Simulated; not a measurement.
**ZnFe3: magnetic order and moments**

The task here is to estimate one member of a computed series from the others.

Method: DFT PBE, scalar-relativistic, plane waves, PAW.

**Starting point**

It takes space group Cmmm (No. 65, orthorhombic). Conventional cell: a = 2.949 Å, b = 4.030 Å, c = 8.165 Å, α = 90.00°, β = 90.00°, γ = 90.00°. Zn (site symmetry mmm) has 4 Zn at 2.50 Å and 4 Fe at 2.57 Å as nearest neighbours. Around Fe (site symmetry mm2) lie 10 Fe at 2.47 to 2.95 Å and 4 Zn at 2.57 to 2.91 Å. Fe (site symmetry mmm) is surrounded by 14 Fe at 2.47 to 2.95 Å.

As a file:

```cif
data_structure
_symmetry_space_group_name_H-M 'Cmmm'
_symmetry_Int_Tables_number 65
_cell_length_a 2.9491
_cell_length_b 4.0300
_cell_length_c 8.1649
_cell_angle_alpha 90.000
_cell_angle_beta 90.000
_cell_angle_gamma 90.000
_cell_volume 97.04
loop_
_atom_site_label
_atom_site_type_symbol
_atom_site_symmetry_multiplicity
_atom_site_Wyckoff_symbol
_atom_site_fract_x
_atom_site_fract_y
_atom_site_fract_z
_atom_site_occupancy
Zn1 Zn 2 a 0.00000 0.00000 0.00000 1
Fe1 Fe 4 l 0.50000 0.00000 0.74271 1
Fe2 Fe 2 d 0.00000 0.00000 0.50000 1
```

Source of the structure: the Materials Project (structure only). It is taken as it stands there.

Set-up of the first run:

The input, input.yaml:

```yaml
crystal:
  lattice:
    - [1.474543, -2.0149912827, 0.0]
    - [1.474543, 2.0149912827, 0.0]
    - [0.0, 0.0, 8.1648771495]
  atoms:
    - { symbol: Zn, position: [0.0, 0.0, 0.0] }
    - { symbol: Fe, position: [0.5, 0.5, 0.742714], spin: 4.0 }
    - { symbol: Fe, position: [0.0, 0.0, 0.5], spin: 4.0 }
    - { symbol: Fe, position: [0.5, 0.5, 0.257286], spin: 4.0 }
basis:
  ecutwfc: 420
kpoints:
  mp_grid: { grid: [8, 8, 2] }
hamiltonian:
  xc: pbe
scf:
  occupations: { method: gaussian, width: 0.1 }
output:
  forces: true
  stress: true
  eigenvalues: true
  populations: true
magnetization:
  spin_polarized: true
```

The run is started by

```bash
> dft run input.yaml --threads 1 --pin off --max-ram 2560MiB --backend cpu --events-out ev --progress --plain --runs-dir out
```

Among the steps run: Probe: one point at the start; Base run on a denser mesh; Start: no spin polarisation; Start: ferromagnetic; Magnetic start: large parallel starting moments; Start: ferrimagnetic in the cell, signs +-+; Start: ferrimagnetic in the cell, signs ++-; Start: small parallel starting moments.

One table of the session follows, with a row left open; its other results are not shown here.

It belongs to the step «Which state is lowest». 

| start | energy above the lowest (meV/atom) | pressure (GPa) |
| --- | --- | --- |
| ferromagnetic | 0.00 | -1.1 |
| large parallel starting moments | 0.00 | -1.1 |
| small parallel starting moments | 0.00 | -1.1 |
| ferrimagnetic in the cell, signs ++- | ? | ? |
| ferrimagnetic in the cell, signs +-+ | 115 | -2.8 |
| no spin | 423 | -14.7 |

Q: Estimate the row for ferrimagnetic in the cell, signs ++- from the others.

As computed: energy above the lowest (meV/atom): 45.9; pressure (GPa): -1.4. In the column «energy above the lowest (meV/atom)» it lies between small parallel starting moments (0.00) and ferrimagnetic in the cell, signs +-+ (115).

To keep in mind: Only these starts were tried, so a lower state is not ruled out.

Cost: 8 of the runs behind this (PBE single point; inputs of 4 atoms) took 20 s to 5.9 min of wall time each (median 2.5 min), on one thread of Arm Neoverse V1. The hosts were shared, so the times are rough. The program was a development build.
